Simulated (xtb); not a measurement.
# [Se2]2− ([Se2]2-): GFN1-xTB

What is the vertical ionisation energy of [Se2]2− ([Se2]2-) at GFN1-xTB? 

The results are computed with xtb 6.7.1.

4 further runs of the same task are left out: 4 set aside as unsound or not needed.

### 1 The structure to begin with

The species is [Se2]2− (2 atoms), meant as a singlet with charge -2. The shape comes from GFN2-xTB, which is rough for such elements, and wasn't checked as a minimum.

Bond lengths: Se1–Se2 2.382 Å.

### 2 Energy and gradient at GFN1-xTB

File coord:

```
$coord angs
    -0.7545900     0.9200600    -0.0529800  Se
     0.7545900    -0.9200600     0.0529800  Se
$end
```

Started as:

```sh
$ xtb -c -2 -u 0 --json --gfn 1 --grad -P 1 -- coord > run.log 2> xtb.err
```

The log of the run:

```text
* xtb version 6.7.1
[...]
          :  # basis functions                  20          :
[...]
          :  # electrons                        14          :
[...]
          :  Hamiltonian                  GFN1-xTB          :
[...]
          :  net charge                         -2          :
          :  unpaired electrons                  0          :
[...]
   *** convergence criteria satisfied after 6 iterations ***
[...]
         ::                     SUMMARY                     ::
         :::::::::::::::::::::::::::::::::::::::::::::::::::::
         :: total energy              -6.725706130221 Eh    ::
         :: gradient norm              0.064157846935 Eh/a0 ::
         :: HOMO-LUMO gap              3.154700222336 eV    ::
         ::.................................................::
         :: SCC energy                -6.726482551278 Eh    ::
         :: -> electrostatic           0.597841432348 Eh    ::
         :: repulsion energy           0.001237316647 Eh    ::
         :: dispersion energy         -0.000460895590 Eh    ::
         :: halogen bond corr.         0.000000000000 Eh    ::
         :: add. restraining           0.000000000000 Eh    ::
         :: total charge              -2.000000000000 e     ::
         :::::::::::::::::::::::::::::::::::::::::::::::::::::
[...]
         7        2.0000            0.2072120               5.6385 (HOMO)
         8                          0.3231451               8.7932 (LUMO)
[...]
     #   Z sym  total        # sym  WBO       # sym  WBO       # sym  WBO
 ---------------------------------------------------------------------------
     1  34 Se   1.091 --     2 Se   1.091
     2  34 Se   1.091 --     1 Se   1.091
 ---------------------------------------------------------------------------
[...]
          | TOTAL ENERGY               -6.725706130221 Eh   |
          | GRADIENT NORM               0.064157846935 Eh/α |
          | HOMO-LUMO GAP               3.154700222336 eV   |
           -------------------------------------------------
[...]
```

Standard error:

```text
normal termination of xtb
```

Wall time 0.047 s (1 thread of Intel Xeon Platinum 8175M at 2.50GHz (Skylake/Cascade Lake), shared host).

### 3 Doublet [Se2]− at the same level

File input.inp:

```
$chrg -1
$spin 1
$end
```

File input.xyz:

```xyz
2
start
Se    -0.75459     0.92006    -0.05298
Se     0.75459    -0.92006     0.05298
```

Started as:

```sh
$ xtb --json --grad -I input.inp --gfn1 -P 1 -- input.xyz > run.log 2> xtb.err
```

The log of the run:

```text
* xtb version 6.7.1
[...]
[WARNING] Please study the warnings concerning your input carefully
-1- prog_main_parseArguments: The use of '--gfn1' is discouraged, please use '--gfn 1' next time
########################################################################
[...]
          :  # basis functions                  20          :
[...]
          :  # electrons                        13          :
[...]
          :  Hamiltonian                  GFN1-xTB          :
[...]
          :  net charge                         -1          :
          :  unpaired electrons                  1          :
[...]
   *** convergence criteria satisfied after 6 iterations ***
[...]
         ::                     SUMMARY                     ::
         :::::::::::::::::::::::::::::::::::::::::::::::::::::
         :: total energy              -6.816875146575 Eh    ::
         :: gradient norm              0.022007715096 Eh/a0 ::
         :: HOMO-LUMO gap              3.074505543815 eV    ::
         ::.................................................::
         :: SCC energy                -6.817651567632 Eh    ::
         :: -> electrostatic           0.160230594531 Eh    ::
         :: repulsion energy           0.001237316647 Eh    ::
         :: dispersion energy         -0.000460895590 Eh    ::
         :: halogen bond corr.         0.000000000000 Eh    ::
         :: add. restraining           0.000000000000 Eh    ::
         :: total charge              -1.000000000000 e     ::
         :::::::::::::::::::::::::::::::::::::::::::::::::::::
[...]
         7        1.5000           -0.0383695              -1.0441 (HOMO)
         8                          0.0746165               2.0304 (LUMO)
[...]
     #   Z sym  total        # sym  WBO       # sym  WBO       # sym  WBO
 ---------------------------------------------------------------------------
     1  34 Se   1.323 --     2 Se   1.323
     2  34 Se   1.323 --     1 Se   1.323
 ---------------------------------------------------------------------------
[...]
          | TOTAL ENERGY               -6.816875146575 Eh   |
          | GRADIENT NORM               0.022007715096 Eh/α |
          | HOMO-LUMO GAP               3.074505543815 eV   |
           -------------------------------------------------
[...]
```

Standard error:

```text
normal termination of xtb
```

Run time: 0.047 s. Hardware: 1 thread of Intel Xeon Platinum 8175M at 2.50GHz (Skylake/Cascade Lake), shared host.

### 4 Results

Level: GFN1-xTB.

| quantity | value |
| --- | --- |
| singlet [Se2]2−: total energy | -6.72571 Eh |
| singlet [Se2]2−: HOMO energy | 5.64 eV |
| singlet [Se2]2−: LUMO energy | 8.79 eV |
| singlet [Se2]2−: HOMO–LUMO gap | 3.15 eV |
| singlet [Se2]2−: dispersion energy | -1.21 kJ/mol |
| singlet [Se2]2−: largest force on an atom | 2.333 eV/Å |
| doublet [Se2]−: total energy | -6.81688 Eh |
| doublet [Se2]−: HOMO energy (partly filled) | -1.04 eV |
| doublet [Se2]−: LUMO energy | 2.03 eV |
| doublet [Se2]−: dispersion energy | -1.21 kJ/mol |
| doublet [Se2]−: largest force on an atom | 0.800 eV/Å |
| vertical detachment energy (to the doublet anion) | -2.481 eV |

**Reading.** The largest force (singlet [Se2]2−) is 2.33 eV/Å: the shape isn't a stationary point for this species at this level. No empirical shift is applied, and without it xTB methods put this difference several eV too high. The HOMO (singlet [Se2]2−) lies at positive energy, 5.64 eV: the electron is unbound at this level or held by a compact basis; values depend on the basis.
